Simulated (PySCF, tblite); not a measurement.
**C₆H₁₂BNS: geometry, infrared bands and NMR shifts**

What infrared bands and NMR shifts should C₆H₁₂BNS (`C#CCN(C)BSCC`) show?

Programs: tblite 0.8.0 and PySCF 2.14.0, with density-fitted response routines of our own. Each step states its level of theory. These are calculated values for one molecule in the gas phase, unless marked as measured. Atoms count from 0, in the outputs and in this text.

### Step 1. Starting geometry

21 atoms, charge 0, multiplicity 1; geometry from: force field or distance geometry start.

Bonds of the start (Å): C0–C1 1.19, C1–C2 1.46, C2–N3 1.46, N3–C4 1.45, N3–B5 1.54, B5–S6 1.86, S6–C7 1.82, C7–C8 1.50, C0–H9 1.07, C2–H10 1.08, C2–H11 1.13, C4–H12 1.09, C4–H13 1.09, C4–H14 1.12, B5–H15 1.18, C7–H16 1.12, C7–H17 1.11, C8–H18 1.11, C8–H19 1.09, C8–H20 1.11.

### Step 2. Geometry optimisation with GFN2-xTB

The job: settings as JSON, then the geometry in Å.

```
{"job": {"kind": "relax", "xc": "GFN2-xTB", "basis": "xTB"}, "charge": 0, "multiplicity": 1}
C     -4.642800    -0.574500    -0.041300
C     -3.478100    -0.812000    -0.002400
C     -2.045900    -1.105400     0.073800
N     -1.218000     0.017300    -0.341900
C     -1.267200     1.126900     0.597500
B      0.211500    -0.545500    -0.184200
S      1.454500    -0.083300    -1.494600
C      2.795100     0.838400    -0.680100
C      3.518500    -0.116000     0.225600
H     -5.690800    -0.366400    -0.075400
H     -1.678000    -1.450700     1.030300
H     -1.834500    -1.916100    -0.685600
H     -2.017900     1.873600     0.334900
H     -1.348000     0.814200     1.639800
H     -0.269900     1.634000     0.484800
H      0.559600    -1.158500     0.767600
H      2.399500     1.733400    -0.126800
H      3.415500     1.237500    -1.507000
H      4.431700     0.324600     0.680700
H      2.845200    -0.476600     1.008000
H      3.851200    -0.978000    -0.394700
```

Launch:

```sh
> OMP_NUM_THREADS=1 python probes_run.py task.json out
```

This one command runs all jobs of the session in turn.

The log of the run:

```text
step      E/eV     max force
  0    -714.91668    2.468
  1    -715.10956    3.816
  2    -715.14868    3.714
  3    -715.30149    0.786
  4    -715.35706    0.735
  5    -715.45606    0.811
  6    -715.49854    0.672
  7    -715.54492    0.601
  8    -715.57267    0.487
  9    -715.60353    0.459
 10    -715.63022    0.494
 11    -715.65883    0.455
 12    -715.68712    0.380
 13    -715.71408    0.356
 14    -715.74212    0.518
 15    -715.77638    0.546
 16    -715.80904    0.586
 17    -715.84537    0.700
 18    -715.89934    0.786
 19    -715.96399    0.930
 20    -716.03800    1.041
 21    -716.12569    0.735
 22    -716.18419    1.103
 23    -716.29293    0.878
 24    -716.35840    0.396
 25    -716.39782    0.372
 26    -716.41217    0.314
 27    -716.43685    0.325
 28    -716.44982    0.322
 29    -716.46179    0.257
 30    -716.47283    0.244
 31    -716.48491    0.251
 32    -716.49708    0.297
 33    -716.50835    0.335
 34    -716.51809    0.225
 35    -716.52865    0.265
 36    -716.54128    0.263
 37    -716.55694    0.399
 38    -716.57313    0.338
 39    -716.58621    0.238
 40    -716.59575    0.253
 41    -716.60528    0.244
 42    -716.61415    0.269
 43    -716.62322    0.307
 44    -716.63101    0.183
 45    -716.63858    0.219
 46    -716.64868    0.244
 47    -716.66225    0.338
 48    -716.67673    0.313
 49    -716.69119    0.246
 50    -716.70255    0.212
 51    -716.71084    0.185
 52    -716.71859    0.193
 53    -716.72540    0.170
 54    -716.73098    0.231
 55    -716.73657    0.195
 56    -716.74462    0.176
 57    -716.75052    0.183
 58    -716.76015    0.209
 59    -716.76794    0.219
 60    -716.77574    0.239
 61    -716.78295    0.241
 62    -716.78942    0.184
 63    -716.79424    0.156
 64    -716.79723    0.139
 65    -716.79951    0.104
 66    -716.80178    0.112
 67    -716.80453    0.138
 68    -716.80683    0.143
 69    -716.80925    0.113
 70    -716.81120    0.096
 71    -716.81289    0.109
 72    -716.81466    0.125
 73    -716.81668    0.126
 74    -716.81856    0.098
 75    -716.81997    0.078
 76    -716.82124    0.087
 77    -716.82294    0.103
 78    -716.82560    0.132
 79    -716.82901    0.142
 80    -716.83197    0.183
 81    -716.83413    0.222
 82    -716.83657    0.130
 83    -716.83960    0.111
 84    -716.84223    0.126
 85    -716.84597    0.179
 86    -716.85021    0.182
 87    -716.85554    0.136
 88    -716.86035    0.155
 89    -716.86363    0.262
 90    -716.86769    0.134
 91    -716.87112    0.118
 92    -716.87428    0.124
 93    -716.87746    0.108
 94    -716.87986    0.098
 95    -716.88178    0.104
 96    -716.88355    0.127
 97    -716.88552    0.125
 98    -716.88757    0.102
 99    -716.88955    0.110
100    -716.89115    0.118
101    -716.89408    0.149
102    -716.89869    0.162
103    -716.90388    0.166
104    -716.90988    0.168
105    -716.91652    0.285
106    -716.92351    0.362
107    -716.93162    0.196
108    -716.93742    0.501
109    -716.88851    1.066
110    -716.94408    0.217
111    -716.94690    0.117
112    -716.95085    0.139
113    -716.95334    0.545
114    -716.96315    0.105
115    -716.96714    0.106
116    -716.97505    0.375
117    -716.97963    0.132
118    -716.98222    0.116
119    -716.98751    0.261
120    -716.99108    0.103
121    -716.99406    0.104
122    -716.99642    0.079
123    -716.99736    0.093
124    -716.99824    0.064
125    -716.99917    0.096
126    -716.99974    0.062
127    -717.00042    0.054
128    -717.00142    0.073
129    -717.00227    0.084
130    -717.00339    0.079
131    -717.00477    0.079
132    -717.00583    0.113
133    -717.00661    0.069
134    -717.00728    0.071
135    -717.00796    0.084
136    -717.00834    0.061
137    -717.00882    0.047
138    -717.00923    0.053
139    -717.00961    0.057
140    -717.00997    0.054
141    -717.01029    0.045
142    -717.01058    0.039
143    -717.01085    0.037
144    -717.01112    0.034
145    -717.01138    0.031
146    -717.01164    0.033
147    -717.01190    0.032
148    -717.01218    0.036
149    -717.01248    0.030
150    -717.01276    0.030
151    -717.01302    0.036
152    -717.01330    0.038
153    -717.01362    0.035
154    -717.01396    0.036
155    -717.01427    0.039
156    -717.01454    0.037
157    -717.01476    0.053
158    -717.01497    0.041
159    -717.01514    0.045
160    -717.01530    0.032
161    -717.01544    0.030
162    -717.01561    0.029
163    -717.01578    0.029
164    -717.01591    0.029
165    -717.01604    0.029
166    -717.01619    0.036
167    -717.01638    0.029
168    -717.01656    0.042
169    -717.01669    0.025
170    -717.01680    0.041
171    -717.01692    0.037
172    -717.01704    0.042
173    -717.01714    0.028
174    -717.01722    0.017
175    -717.01727    0.016
176    -717.01730    0.013
177    -717.01733    0.009
```

The steps of the relaxation: (not every step is listed)

| step | energy from step 0 (eV) | largest force (eV/Å) |
| --- | --- | --- |
| 0 | 0.0000 | 2.4684 |
| 1 | -0.1929 | 3.8162 |
| 2 | -0.2320 | 3.7143 |
| 3 | -0.3848 | 0.7861 |
| 4 | -0.4404 | 0.7348 |
| 5 | -0.5394 | 0.8110 |
| 6 | -0.5819 | 0.6721 |
| 7 | -0.6282 | 0.6012 |
| 8 | -0.6560 | 0.4873 |
| 24 | -1.4417 | 0.3965 |
| 40 | -1.6791 | 0.2526 |
| 56 | -1.8279 | 0.1763 |
| 72 | -1.8980 | 0.1252 |
| 88 | -1.9437 | 0.1549 |
| 104 | -1.9932 | 0.1684 |
| 120 | -2.0744 | 0.1034 |
| 136 | -2.0917 | 0.0615 |
| 152 | -2.0966 | 0.0384 |
| 168 | -2.0999 | 0.0419 |
| 172 | -2.1004 | 0.0420 |
| 173 | -2.1005 | 0.0276 |
| 174 | -2.1005 | 0.0171 |
| 175 | -2.1006 | 0.0157 |
| 176 | -2.1006 | 0.0127 |
| 177 | -2.1006 | 0.0094 |

Distances of close pairs at the start and the end, largest changes first:

| bond | before (Å) | after (Å) | change (Å) |
| --- | --- | --- | --- |
| N3–B5 | 1.544 | 1.385 | -0.159 |
| B5–S6 | 1.864 | 1.805 | -0.059 |
| C2–H11 | 1.131 | 1.093 | -0.038 |
| C4–H14 | 1.124 | 1.087 | -0.038 |
| C7–H16 | 1.124 | 1.089 | -0.035 |
| C8–H20 | 1.113 | 1.088 | -0.024 |
| C8–H18 | 1.111 | 1.089 | -0.022 |
| C0–H9 | 1.069 | 1.049 | -0.020 |

The next job starts from the end point, and lists it.

### Step 3. Vibrational analysis with GFN2-xTB

The job: settings as JSON, then the geometry in Å.

```
{"job": {"kind": "ir", "xc": "GFN2-xTB", "basis": "xTB"}, "charge": 0, "multiplicity": 1}
C     -4.083788    -0.736126    -1.046560
C     -3.139817    -0.939460    -0.339593
C     -1.979390    -1.132885     0.516648
N     -1.060627    -0.007944     0.455855
C     -1.623258     1.195732     1.028812
B      0.199879    -0.100202    -0.110927
S      1.288250     1.338261    -0.182519
C      2.832275     0.606098    -0.849043
C      3.607587    -0.141364     0.219026
H     -4.915915    -0.584760    -1.667681
H     -2.325454    -1.268038     1.552288
H     -1.455476    -2.039106     0.201674
H     -2.542372     1.472991     0.505826
H     -1.859327     1.037980     2.086216
H     -0.907625     2.009467     0.944145
H      0.581204    -1.116902    -0.551473
H      3.408205     1.448912    -1.229065
H      2.563003    -0.047832    -1.677426
H      4.538290    -0.525609    -0.195704
H      3.841875     0.524163     1.046976
H      3.023561    -0.976435     0.601459
```

The log of the run:

```text
mode    cm-1     km/mol
  1      37.0      0.25
  2      53.0      0.58
  3      60.9      1.98
  4     110.4      0.17
  5     135.8      0.13
  6     148.5      1.40
  7     194.8      1.76
  8     213.7      0.20
  9     245.5      0.38
 10     287.0      0.42
 11     327.2      6.90
 12     335.4      0.78
 13     343.5      4.32
 14     407.3      2.43
 15     544.9      0.95
 16     641.6     24.23
 17     678.6     19.26
 18     685.2      2.06
 19     726.3     61.62
 20     754.3     33.80
 21     800.9      2.29
 22     882.6      1.12
 23     959.6      1.19
 24     985.1      0.64
 25    1016.9      9.36
 26    1033.4     11.39
 27    1052.3      9.73
 28    1079.9      3.97
 29    1101.1    118.15
 30    1116.5      5.84
 31    1180.1     29.34
 32    1212.0     99.53
 33    1229.4      1.58
 34    1256.6     22.90
 35    1303.6      4.44
 36    1404.4      5.40
 37    1410.8     32.36
 38    1429.8     10.69
 39    1452.4    180.89
 40    1453.9      1.87
 41    1473.9      5.68
 42    1488.2      5.43
 43    1498.0     61.31
 44    1498.4     28.44
 45    2287.7      6.28
 46    2612.4    116.61
 47    2866.0     49.34
 48    2936.5     42.37
 49    2961.4     13.33
 50    2968.8     48.57
 51    2988.3     15.19
 52    3002.4      7.27
 53    3016.0     45.10
 54    3029.7     28.48
 55    3039.5     18.62
 56    3048.7     19.66
 57    3392.2      4.33
```

Which atoms move in the most intense modes:

| cm⁻¹ | km/mol | atoms |
| --- | --- | --- |
| 726 | 61.6 | H15 71 %, B5 24 % |
| 1101 | 118.2 | H14 23 %, C4 13 %, H13 12 %, B5 11 % |
| 1212 | 99.5 | N3 39 %, H11 18 %, H10 12 % |
| 1452 | 180.9 | N3 32 %, B5 19 %, H12 15 %, H13 14 % |
| 1498 | 61.3 | H12 21 %, H13 19 %, H19 18 %, H20 17 % |
| 2612 | 116.6 | H15 92 % |
| 2866 | 49.3 | H10 93 % |
| 2969 | 48.6 | H12 76 %, H13 12 % |

### Step 4. Nuclear shieldings: PBE0/pcSseg-1

The job, as its differences from that of step 3:

```diff
@@ -1,2 +1,2 @@
-{"job": {"kind": "ir", "xc": "GFN2-xTB", "basis": "xTB"}, "charge": 0, "multiplicity": 1}
+{"job": {"kind": "nmr", "xc": "PBE0", "basis": "pcSseg-1"}, "charge": 0, "multiplicity": 1}
 C     -4.083788    -0.736126    -1.046560
```

Method: GIAO PBE0/pcSseg-1 NMR shielding, non-relativistic, gas phase.

The log of the run:

```text
coarse grid: 17728 points
cycle   1  E = -712.9472088667  dE =  1.018e+00  |g| = 4.371e-01  |ddm| = 4.112e+00
cycle   2  E = -712.9585563852  dE = -1.135e-02  |g| = 4.000e-01  |ddm| = 1.017e+00
cycle   3  E = -712.9979659983  dE = -3.941e-02  |g| = 8.567e-02  |ddm| = 4.350e-01
cycle   4  E = -712.9989801378  dE = -1.014e-03  |g| = 5.745e-02  |ddm| = 9.432e-02
cycle   5  E = -712.9997617093  dE = -7.816e-04  |g| = 1.157e-02  |ddm| = 4.254e-02
cycle   6  E = -712.9997894045  dE = -2.770e-05  |g| = 4.103e-03  |ddm| = 1.218e-02
cycle   7  E = -712.9997926578  dE = -3.253e-06  |g| = 1.214e-03  |ddm| = 3.675e-03
final grid: 165664 points
cycle   8  E = -713.0551537915  dE = -5.390e-05  |g| = 9.485e-03  |ddm| = 4.541e-02
cycle   9  E = -713.0551442975  dE =  9.494e-06  |g| = 1.125e-02  |ddm| = 1.843e-02
cycle  10  E = -713.0551763421  dE = -3.204e-05  |g| = 1.555e-03  |ddm| = 1.085e-02
cycle  11  E = -713.0551768705  dE = -5.284e-07  |g| = 5.394e-04  |ddm| = 1.479e-03
cycle  12  E = -713.0551769345  dE = -6.402e-08  |g| = 1.826e-04  |ddm| = 5.147e-04
cycle  13  E = -713.0551769424  dE = -7.919e-09  |g| = 4.548e-05  |ddm| = 1.675e-04
cycle  14  E = -713.0551769429  dE = -4.493e-10  |g| = 1.418e-05  |ddm| = 5.292e-05
converged SCF energy = -713.0551769429

GIAO shielding tensors (ppm)
atom      isotropic    diamagn.    paramagn.     s11        s22        s33       span
  0 C      107.354     256.179    -148.825     32.895     43.932    245.236    212.341
  1 C      100.835     264.974    -164.139     -1.070      7.587    295.989    297.059
  2 C      137.723     239.870    -102.147    117.567    122.548    173.055     55.488
  3 N      144.578     328.711    -184.133     36.373    186.700    210.662    174.290
  4 C      148.245     247.230     -98.985    126.152    136.838    181.745     55.593
  5 B       60.627     200.252    -139.625     24.014     63.921     93.946     69.931
  6 S      497.269    1062.657    -565.389    393.170    535.857    562.779    169.609
  7 C      154.751     251.895     -97.144    139.196    149.880    175.178     35.982
  8 C      164.277     247.264     -82.987    145.514    159.675    187.642     42.128
  9 H       29.979      33.647      -3.668     24.883     25.080     39.973     15.090
 10 H       28.004      26.142       1.861     23.072     27.912     33.027      9.956
 11 H       27.419      27.863      -0.444     22.402     28.250     31.605      9.202
 12 H       28.384      29.908      -1.525     23.762     27.981     33.408      9.646
 13 H       29.376      29.563      -0.187     25.879     26.247     36.001     10.122
 14 H       28.332      31.780      -3.448     21.862     31.248     31.887     10.025
 15 H       26.517      34.867      -8.351     23.976     24.573     31.002      7.026
 16 H       29.139      30.962      -1.823     23.170     28.003     36.245     13.074
 17 H       29.026      32.648      -3.622     23.442     28.452     35.184     11.742
 18 H       30.395      26.722       3.673     25.470     26.985     38.731     13.262
 19 H       30.430      29.390       1.040     26.637     28.724     35.930      9.293
 20 H       30.601      30.767      -0.166     26.217     30.642     34.946      8.729
```

Run time: 90 s. Hardware: 1 thread of Arm Neoverse N1, shared host; peak memory 0.94 GiB.

Shifts follow as δ = σ(reference) − σ, with reference shieldings (ppm) from runs at the same level and on the same kind of geometry: 1H TMS 31.72, 13C TMS 186.9, 15N NH3 267.7, 11B BF3·OEt2 100.1, 33S CS2 504. The references are single molecules in the gas phase, so shifts against H2O, NH3, PH3, H3PO4 or CFCl3 are not on the usual liquid scales and can be off by tens of ppm. Atoms listed in one row are averaged.

| atoms | environment | σ (ppm) | δ (ppm) | δ scaled to CDCl3 |
| --- | --- | --- | --- | --- |
| C1 | alkyne carbon | 100.8 | 86.1 | 82.1 |
| C0 | terminal alkyne carbon | 107.4 | 79.6 | 75.7 |
| C2 | propargylic sp3 CH2 bonded to N | 137.7 | 49.2 | 46.1 |
| C4 | methyl carbon bonded to N | 148.2 | 38.7 | 35.8 |
| C7 | sp3 CH2 bonded to S | 154.8 | 32.2 | 25.1 |
| C8 | methyl carbon | 164.3 | 22.6 | 20.2 |
| H15 | hydrogen on a boron bonded to N, S | 26.52 | 5.20 | – |
| H10, H11 | hydrogen on a propargylic sp3 CH2 bonded to N | 27.71 | 4.01 | 3.88 |
| H12, H13, H14 | hydrogen on a methyl carbon bonded to N | 28.70 | 3.02 | 2.95 |
| H16, H17 | hydrogen on an sp3 CH2 bonded to S | 29.08 | 2.63 | 2.59 |
| H9 | hydrogen on a terminal alkyne carbon | 29.98 | 1.74 | 1.74 |
| H18, H19, H20 | hydrogen on a methyl carbon | 30.48 | 1.24 | 1.28 |
| N3 | nitrogen bonded to 2 C, B | 144.6 | 123.2 | – |
| B5 | boron bonded to N, S, H | 60.6 | 39.4 | – |
| S6 | sulfur bonded to C, B | 497 | 6 | – |

The scaled column applies a straight-line fit of computed shieldings to shifts measured in CDCl3, with any fitted terms for Cl, Br or S neighbours (root-mean-square error 0.16 ppm for H, 1.9 ppm for C).

The run also stored atomic charges by several schemes (e):

| atoms | Mulliken | IAO | Hirshfeld | ESP fit |
| --- | --- | --- | --- | --- |
| C0 | -0.35 | -0.24 | -0.11 | -0.55 |
| C1 | 0.14 | -0.04 | -0.04 | 0.20 |
| C2 | 0.07 | -0.16 | 0.00 | -0.37 |
| N3 | -0.63 | -0.21 | -0.10 | 0.13 |
| C4 | -0.09 | -0.31 | -0.07 | -0.43 |
| B5 | 0.31 | -0.07 | 0.07 | 0.02 |
| S6 | -0.24 | 0.03 | -0.05 | -0.35 |
| C7 | -0.35 | -0.31 | -0.06 | 0.12 |
| C8 | -0.27 | -0.42 | -0.12 | -0.25 |

Mayer bond orders: C0–C1 2.58, C1–C2 1.03, C2–N3 1.00, N3–C4 0.95, N3–B5 1.26, B5–S6 1.08, S6–C7 1.00, C7–C8 1.03.

The fields below are evaluated on a grid from the run's orbitals.

Frontier orbitals at PBE0/pcSseg-1, with the share of their density that lies nearest to each atom:

| orbital | energy (eV) | lies on |
| --- | --- | --- |
| HOMO | -6.51 | S6 58 %; N3 22 % |
| LUMO | 0.38 | B5 32 %; H15 12 %; N3 10 % |

ELF in a plane through or near 6 of the atoms.

Ten even steps from ' ' (0.00) to '@' (1.00):
```
                                                        
                                                        
                                                        
                            ..::                        
                  ..====    ##%%--..                    
                  --####::  %%@@**==--..                
            ::    --%%@@**  --%%--==##++                
          ::##==  ::%%@@**    ==::==##==                
          ::##**..  **%%%%--==**%%--      ....          
          ::++**++::--**##..##------  ::==++==..        
        %%@@##::##--  ::--++::####++##****##**--        
      ..@@@@@@++++::  --@@##==::--==@@..--%%**--        
        @@@@@@::..    ##@@@@%%  ::--##++##%%**--        
        ++%%++        ##@@@@%%  ::..--++####++::        
                      --@@@@--  ..    ::====--          
                        ----            ::::..          
                                                        
                                                        
                                                        
                                                        
```
The map spans 15.0 Å across and 9.6 Å up, centred on the molecule. Atoms in the plane (x, y in Å): C1 (3.2, -0.9), N3 (1.1, 0.3), C4 (1.6, 1.6), B5 (-0.2, -0.2), H15 (-0.5, -1.3), H18 (-4.5, -0.8).

log10 of the density (e/Å³) in the same plane.

Ten even steps from '0' (-4.0) to '9' (1.0):
```
0000000000000000000000000000
0000000000000000000000000000
0000000000000122221100000000
0000000001222234433210000000
0000000123444456654420000000
0000012234554567776531000000
0000134445666567987642000000
0001245555676567887543210000
0002356766777678875544321000
0012457876677789976665432000
0013578887567988877776543100
0013578776567876778987643200
0013566655467765667887643200
0002455444456664556666542100
0000223322244543444555432000
0000011111123332233344321000
0000000000011111111222100000
0000000000000000000000000000
0000000000000000000000000000
0000000000000000000000000000
```
The map spans 15.0 Å across and 9.6 Å up, centred on the molecule. Atoms in the plane (x, y in Å): C1 (3.2, -0.9), N3 (1.1, 0.3), C4 (1.6, 1.6), B5 (-0.2, -0.2), H15 (-0.5, -1.3), H18 (-4.5, -0.8).

On the surface of density 0.002 e/bohr³ the electrostatic potential runs from -1.02 V near S6 to 1.33 V near H9.

### Step 5. Outcome

| quantity | value |
| --- | --- |
| strongest single infrared mode (GFN2-xTB) | 1452 cm⁻¹, 181 km/mol |
| zero-point energy (GFN2-xTB) | 106.4 kcal/mol |
| 13C shifts against TMS (PBE0/pcSseg-1) | 86.1, 79.6, 49.2, 38.7, 32.2, 22.6 ppm |
| 1H shifts against TMS (PBE0/pcSseg-1, means over atoms taken as alike) | 5.20, 4.01, 3.02, 2.63, 1.74, 1.24 ppm |
| 15N shifts against NH3 (PBE0/pcSseg-1) | 123.2 ppm |
| 11B shifts against BF3·OEt2 (PBE0/pcSseg-1) | 39.4 ppm |
| 33S shifts against CS2 (PBE0/pcSseg-1) | 6 ppm |
| surface potential, least and greatest | -1.02 V and 1.33 V |

**Reading.** Relaxing lowered the energy by 2.101 eV in 177 steps; the close pair that moved most is N3–B5, from 1.544 to 1.385 Å. All 57 modes are real, so the xTB geometry is a minimum. GFN2-xTB is a fitted tight-binding method: band positions and strengths are rough. Its intensities can rank the bands wrongly. At PBE0/pcSseg-1: Shielding is most anisotropic at C1 (span 297 ppm, paramagnetic term -164 ppm).
